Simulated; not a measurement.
# RbH: the cost of one run

Program: an electronic-structure code. Level of theory: DFT PBE, scalar-relativistic, plane waves, PAW. These are calculated values, not measurements.

1 further run of the same task is left out (set aside as unsound or not needed).

### Step 1. The structure to begin with

Symmetry: Fm-3m, No. 225, cubic system. Conventional cell: a = 6.051 Å, b = 6.051 Å, c = 6.051 Å, α = 90.00°, β = 90.00°, γ = 90.00°. Rb (site symmetry m-3m) is surrounded by 6 H at 3.02 to 3.03 Å. H (site symmetry m-3m) is surrounded by 6 Rb at 3.02 to 3.03 Å.

Structure file:

```
CELL_PARAMETERS angstrom
-2.13921 2.13921 3.02554
2.13921 -2.13921 3.02554
2.13921 2.13921 -3.02554
ATOMIC_POSITIONS crystal
Rb 0.00020 0.00020 0.00000
H 0.49980 0.49980 0.00000
```

The cell was relaxed beforehand at this level, from a distorted copy of a database structure. At a tolerance of 0.02 Å it has space group Fm-3m (No. 225); it has 27.69 Å³/atom, an uncorrected energy of -0.16 eV/atom over the elements.

### Step 2. Electronic structure at the relaxed geometry

File input.yaml:

```yaml
crystal:
  lattice:
    - [-2.1392078011, 2.1392078011, 3.0255439154]
    - [2.1392078011, -2.1392078011, 3.0255439154]
    - [2.1392078011, 2.1392078011, -3.0255439154]
  atoms:
    - { symbol: Rb, position: [0.0001964899, 0.0001964899, 0.0] }
    - { symbol: H, position: [0.4998035101, 0.4998035101, 0.0] }
basis:
  ecutwfc: 420
kpoints:
  mp_grid: { grid: [8, 8, 8] }
  band_path:
    path:
      - [[0.0, 0.0, 0.0], [0.0, 0.0, 0.5], [0.25, 0.25, 0.25], [0.0, 0.5, 0.0], [0.0, 0.0, 0.0], [0.5, 0.5, -0.5], [0.37497957, 0.62502043, -0.37497957]]
      - [[-0.37497957, 0.37497957, 0.37497957], [0.0, 0.0, 0.0]]
      - [[0.0, 0.0, 0.5], [-0.24995914, 0.24995914, 0.5]]
      - [[0.5, 0.5, -0.24995914], [0.5, 0.5, -0.5]]
    npoints: 14
hamiltonian:
  xc: pbe
scf:
  occupations: { method: gaussian, width: 0.02 }
  n_extra_bands: 6
output:
  forces: true
  stress: true
  eigenvalues: true
  populations: true
  dos: { projected: true, de: 0.02, nscf_kmesh: { grid: [12, 12, 12] } }
  bader: true
  write_density: true
  write_potential: true
  elf: true
  volumetric_format: npy
```

Launch:

```console
$ dft run input.yaml --threads 1 --pin off --max-ram 2048MiB --backend cpu --events-out ev --progress --plain --runs-dir out
```

**Question.** How long does this run take on 1 thread of Arm Neoverse V1, shared host, and how much memory does it need?

About 19 s, with a peak of 0.33 GiB.
